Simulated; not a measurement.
# TaN-HfN mixtures: a scan of ordered alloys across composition

Run with the program's Python interface.

The script, `tan_alloy.py`:
```python
from collections import Counter
import warnings

import dft as az
import numpy as np


def rocksalt(first, second, a):
    return (
        az.Lattice.fcc(a)
        .space_group(225)
        .atom(first, (0, 0, 0))
        .atom(second, (0.5, 0.5, 0.5))
        .primitive()
    )

A_FIRST, A_LAST = 4.36, 4.51


def run_phase(name, crystal):
    calc = (
        crystal.calculation()
        .functional('pbe')
        .basis(510)
        .scf(tolerance=1e-07, max_iterations=65)
        .kpoints(spacing=0.33)
        .occupations('fermi_dirac', width=0.05)
        .band_table()
    )
    calc = calc.relax(force_tolerance=0.02, max_steps=30, fix_cell=['shape'])
    return calc.run(threads=1, backend='cpu')


def volume_per_atom(outcome):
    return abs(np.linalg.det(outcome.lattice.cell_ang)) / len(outcome.lattice.sites)


def counts(outcome):
    return Counter(site.symbol for site in outcome.lattice.sites)


def main() -> None:
    warnings.simplefilter('ignore', az.DeckWarning)

    phases = {}
    for k in range(4 + 1):
        a = A_FIRST + (A_LAST - A_FIRST) * k / 4
        cell = rocksalt('Ta', 'N', a).conventional().resolved()
        sites = [site.position for site in cell.sites if site.symbol == 'Ta']
        for position in sites[:k]:
            cell = cell.substitution('Hf', at=position, replaces='Ta')
        phases[f'Ta{4 - k}Hf{k}'] = cell.resolved()

    done = {name: run_phase(name, crystal) for name, crystal in phases.items()}

    # mixing quantities against the straight line between the end members, both on this lattice
    x = {name: counts(o)['Hf'] / (counts(o)['Ta'] + counts(o)['Hf']) for name, o in done.items()}
    first, last = min(x, key=x.get), max(x, key=x.get)
    energy = {name: o.report['energy_sigma0_ev'] / len(o.lattice.sites) for name, o in done.items()}
    volume = {name: volume_per_atom(o) for name, o in done.items()}
    rows = []
    for name in sorted(done, key=x.get):
        line = lambda table: (1 - x[name]) * table[first] + x[name] * table[last]
        rows.append((name, x[name], 1000 * (energy[name] - line(energy)), volume[name], 100 * (volume[name] / line(volume) - 1)))
    print('      cell       x(Hf)  E_mix (meV/atom)  V (A^3/atom)  excess V (%)')
    for row in rows:
        print(f'{str(row[0]):>10}  {row[1]:10.3f}  {row[2]:+16.1f}  {row[3]:12.3f}  {row[4]:+12.2f}')


if __name__ == '__main__':
    main()
```

```console
$ python tan_alloy.py
      cell       x(Hf)  E_mix (meV/atom)  V (A^3/atom)  excess V (%)
    Ta4Hf0       0.000              +0.0        10.757         +0.00
    Ta3Hf1       0.250              +0.9        10.986         -0.19
    Ta2Hf2       0.500             +20.0        11.245         -0.13
    Ta1Hf3       0.750             +27.9        11.508         -0.02
    Ta0Hf4       1.000              +0.0        11.762         +0.00
```

Reading the output:
- The run is spin-unpolarised.
- For the metals among these phases the mesh is modest: differences between phases can be off by up to 40 meV an atom.
- The program warned that this SCF threshold is loose for forces or stresses.
- Atoms and volume are relaxed with the cell's shape held, which in cells of lower than cubic symmetry can hide stresses and shift volumes.
- Spin-orbit coupling, which matters for elements this heavy, is left out.
- These are small ordered cells, with both end members on the same lattice, which need not be their own; they aren't random solutions. Differences under about 40 meV an atom lie within the error of mesh and functional.
- The cells are prototypes set up for this calculation and needn't exist.
- The script silences the warnings on its input, which a real study should read.
- Hardware and time: 2.2 min on 1 thread of Arm Neoverse V2, on a shared host, peak memory 0.55 GiB.

(Lines on the test bed's own set-up are left out of the output.)
